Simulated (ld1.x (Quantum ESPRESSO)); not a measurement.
# N: variants of one PAW potential, part 2 of 2

Aim: generate and test one potential in full, then change one design choice at a time and see what happens to hardness, ghosts and transferability.

ld1.x (Quantum ESPRESSO) 7.5; first potential PBEsol, scalar-relativistic. Step numbers count through all parts.

## Step 7: Changed: augmentation PSQ, inside the norm-conserving radii

File N.in:

```
 &input
   title='N', zed=7., rel=1, dft='PBESOL', iswitch=3,
   config='[He] 2s2 2p1 3d-2',
   nld=3, rlderiv=1.65, eminld=-6.0, emaxld=5.0, deld=0.02
 /
 &inputp
   pseudotype=3, lpaw=.true., tm=.true., lloc=-2, rcloc=0.70,
   nlcc=.false.,
   which_augfun='PSQ', rmatch_augfun_nc=.true.,
   file_pseudopw='N.UPF', file_wfcaegen='ae.wfc', file_wfcncgen='nc.wfc', file_beta='beta', file_chi='chi', file_wfcusgen='us.wfc'
 /
6
2S  1  0   2.00   0.00  0.70  0.80  0.0
2S  1  0   0.00  -1.85  0.70  0.80  0.0
2P  2  1   1.00   0.00  1.25  1.50  0.0
2P  2  1   0.00  -2.10  1.25  1.50  0.0
3D  3  2  -2.00   0.45  1.00  1.20  0.0
3D  3  2  -2.00   0.90  1.00  1.20  0.0
 &test
   configts(1)='2s2 2p1'
 /
```

Command:

```
$ ld1.x < N.in > N.out
```

The output, N.out (without the banner and most projector matrices):

```text
     Program LD1 v.7.5
     [... all-electron run as in step 2 ...]


     --------------------- Generating PAW atomic setup --------------------

      Generating local potential from pseudized AE potential:
      Matching radius rcloc =   0.7000
      Enforcing V''(0)=0 (lloc=-2)

      Local pseudo, rcloc= 0.708 Estimated cut-off energy=    57.70 Ry

      Computing core charge for PAW:

       r > 0.45 : true rho core
       r < 0.45 : rho core = a sin(br)/r    a=   5.88  b=   5.87

      Integrated core pseudo-charge :   0.62
      Wfc-us  2S rcutus= 0.802  Estimated cut-off energy=    65.90 Ry
      Wfc-us  2S rcutus= 0.802  Estimated cut-off energy=    68.35 Ry
      Wfc-us  2P rcutus= 1.498  Estimated cut-off energy=    35.54 Ry
      Wfc-us  2P rcutus= 1.498  Estimated cut-off energy=    39.54 Ry
      Wfc-us  3D rcutus= 1.196  Estimated cut-off energy=    73.71 Ry
      Wfc-us  3D rcutus= 1.196  Estimated cut-off energy=    74.22 Ry

     Required augmentation: PSQ   radius:    1.500000

     Q pseudized with Bessel functions
     Expected ecutrho=     462.9725 due to l1=  0   l2=  2

     Estimated PAW energy =  -24.070002 Ryd

     The PAW screened D coefficients
     1.36519     1.50493     0.00000     0.00000     0.00000     0.00000
     1.50493     1.65679     0.00000     0.00000     0.00000     0.00000
     0.00000     0.00000    -0.91936    -0.54742     0.00000     0.00000
     0.00000     0.00000    -0.54742    -0.32205     0.00000     0.00000
     0.00000     0.00000     0.00000     0.00000    -0.01979    -0.02100
     0.00000     0.00000     0.00000     0.00000    -0.02100    -0.02214

     The PAW descreened D coefficients (US)
     1.44740     1.55683     0.00000     0.00000     0.00000     0.00000
     1.55683     1.67322     0.00000     0.00000     0.00000     0.00000
     0.00000     0.00000     1.82477    -0.31253     0.00000     0.00000
     0.00000     0.00000    -0.31253     0.59528     0.00000     0.00000
     0.00000     0.00000     0.00000     0.00000    -0.02159    -0.02113
     0.00000     0.00000     0.00000     0.00000    -0.02113    -0.02051

     ------------------- End of pseudopotential generation -------------------

     [... all-electron run as in step 2 ...]


     Computing logarithmic derivative in   1.64520
     Computing logarithmic derivative in   1.64520
     Computing the partial wave expansion
     R is outside the sphere for l=    0 j= 0.00
     R is outside the sphere for l=    0 j= 0.00
     R is outside the sphere for l=    1 j= 0.00
     R is outside the sphere for l=    1 j= 0.00
     R is outside the sphere for l=    2 j= 0.00
     R is outside the sphere for l=    2 j= 0.00

     ---------------------- Testing the pseudopotential ----------------------

     N
     scalar relativistic calculation

     atomic number is  7.00   valence charge is  5.00
     dft = SLA  PW   PSX  PSC   lsd =0 sic =0 latt =0  beta=0.20 tr2=1.0E-14
     mesh =1085 r(mesh) =  99.89202 xmin = -7.00 dx = 0.01250

     n l     nl             e AE (Ry)        e PS (Ry)    De AE-PS (Ry)
     1 0     2S   1( 2.00)       -3.59861       -3.59865        0.00004
     2 1     2P   1( 1.00)       -2.74620       -2.74621        0.00001

     eps = 6.9E-15  iter =  4

     Etot =    -105.377725 Ry,     -52.688862 Ha,   -1433.736988 eV
     Etotps =   -24.070072 Ry,     -12.035036 Ha,    -327.490015 eV

     Ekin =      17.256104 Ry,       8.628052 Ha,     234.781257 eV
     Encl =     -37.356859 Ry,     -18.678430 Ha,    -508.265961 eV
     Ehrt =       7.025378 Ry,       3.512689 Ha,      95.585136 eV
     Ecxc =     -10.994695 Ry,      -5.497348 Ha,    -149.590446 eV

     ---------------------- End of pseudopotential test ----------------------
```

Wall time 0.76 s (1 thread, shared host). This counts the later configuration tests of the new file too.

The new file went through the configuration test as well (its log is not shown).

7 tests gave no usable energy difference (2s2 2p3; 2s2 2p2; 2s2 2p0; 2s1 2p4; others); the test run stopped with "negative rho".

With this change the overlap operator is still not positive definite. The cutoff and ghost tests hold the potential at its reference, so a core or compensation setting can't move them.

## Step 8: Comparison

The summary covers parts 1 to 2.

Cutoffs, loose and tight: the cutoffs (Ry, on a coarse ladder) from which the occupation-weighted sum of valence levels, in a spherical-Bessel basis at the reference potential, stays within 10 and 1 mRy of its value at 400 Ry; empty and scattering waves don't count. Test errors are all-electron less pseudo; runs with another core, reference, functional or relativity have tests of their own. The phase difference is the largest within 1 Ry of zero, over the channels with partial waves. A dash means not determined. The table holds 9 more runs of the series, not printed above.

| change | outcome | cutoff, loose | cutoff, tight | bound ghosts | largest test error (meV) | phase difference near zero (rad) | lowest overlap eigenvalue (Bessel basis) |
| --- | --- | --- | --- | --- | --- | --- | --- |
| first potential | generated, overlap not positive | – | – | not determined | -20 | 0.001 | -0.346 |
| waves 3d channel at 0.45 Ry: rcut 1.00, rcutus 1.14 bohr; 3d channel at 0.9 Ry: rcut 1.00, rcutus 1.14 bohr | generated | 50 Ry | 70 Ry | none | -20 | 0.001 | 0.280 |
| augmentation PSQ, inside the norm-conserving radii | generated, overlap not positive | – | – | not determined | none usable | 0.001 | -0.346 |
| waves 2p channel at -2.29 Ry: rcut 1.25, rcutus 1.50 bohr | generated, overlap not positive | – | – | not determined | -20 | 0.003 | -0.346 |
| waves 2s (bound): rcut 0.68, rcutus 0.72 bohr; 2s channel at -1.85 Ry: rcut 0.68, rcutus 0.72 bohr | generated, overlap not positive | – | – | not determined | +20 (6 tests unsolved) | 0.006 | -0.346 |
| functional LDA (PZ) | generated | 50 Ry | 70 Ry | none | -22 | 0.001 | 0.040 |
| type ultrasoft; waves now 2s (bound): rcut 0.70, rcutus 0.80 bohr; 2s channel at -1.85 Ry: rcut 0.70, rcutus 0.80 bohr; 2p (bound): rcut 1.25, rcutus 1.50 bohr; 2p channel at -2.1 Ry: rcut 1.25, rcutus 1.50 bohr; 3d channel at 0.45 Ry: rcut 1.00, rcutus 1.20 bohr; local potential all-electron potential smoothed inside 1.35 bohr (lloc = -1); augmentation PSQ, inside the norm-conserving radii | generated | 50 Ry | 70 Ry | none | none usable | 0.004 | 0.734 |
| all radii scaled by 1.30 (s 1.04, p 1.96, d 1.56 bohr); local potential all-electron potential smoothed inside 0.92 bohr (lloc = -2); augmentation BESSEL, radius 0.86 bohr | generated | 18 Ry | 35 Ry | none | +55 | 0.181 | 0.550 |
| waves 2p (bound): rcut 1.22, rcutus 1.30 bohr; 2p channel at -2.1 Ry: rcut 1.22, rcutus 1.30 bohr | generated, overlap not positive | – | – | not determined | -20 | 0.001 | -0.346 |
| reference 2s2 2p3 | generated, overlap not positive | – | – | not determined | +80 | 0.001 | -20.374 |
| local potential all-electron potential smoothed inside 0.88 bohr (lloc = -2) | generated | 50 Ry | 70 Ry | none | -20 | 0.001 | 0.587 |
| local potential all-electron potential smoothed inside 1.50 bohr (lloc = -2) | generated | 50 Ry | 70 Ry | none | -25 | 0.005 | 0.117 |

In words: The softest is the variant "all radii scaled by 1.30 (s 1.04, p 1.96, d 1.56 bohr); local potential …", at 18 Ry; the highest cutoff read, 50 Ry, costs 4.6 times the plane waves. The first potential's overlap operator isn't positive, which rules it out; the variant "waves 3d channel at 0.45 Ry: rcut 1.00, rcutus 1.14 bohr; 3d channel at 0.9 Ry …" cures that.

The first potential by itself. The overlap operator is not positive definite in d, so a plane-wave run would break down once the basis is large enough. By total energies transferability is good: the largest error is 20 meV on 124.4 eV, for 2s1 2p0. Freezing the core accounts for most of it. No cutoffs are read.
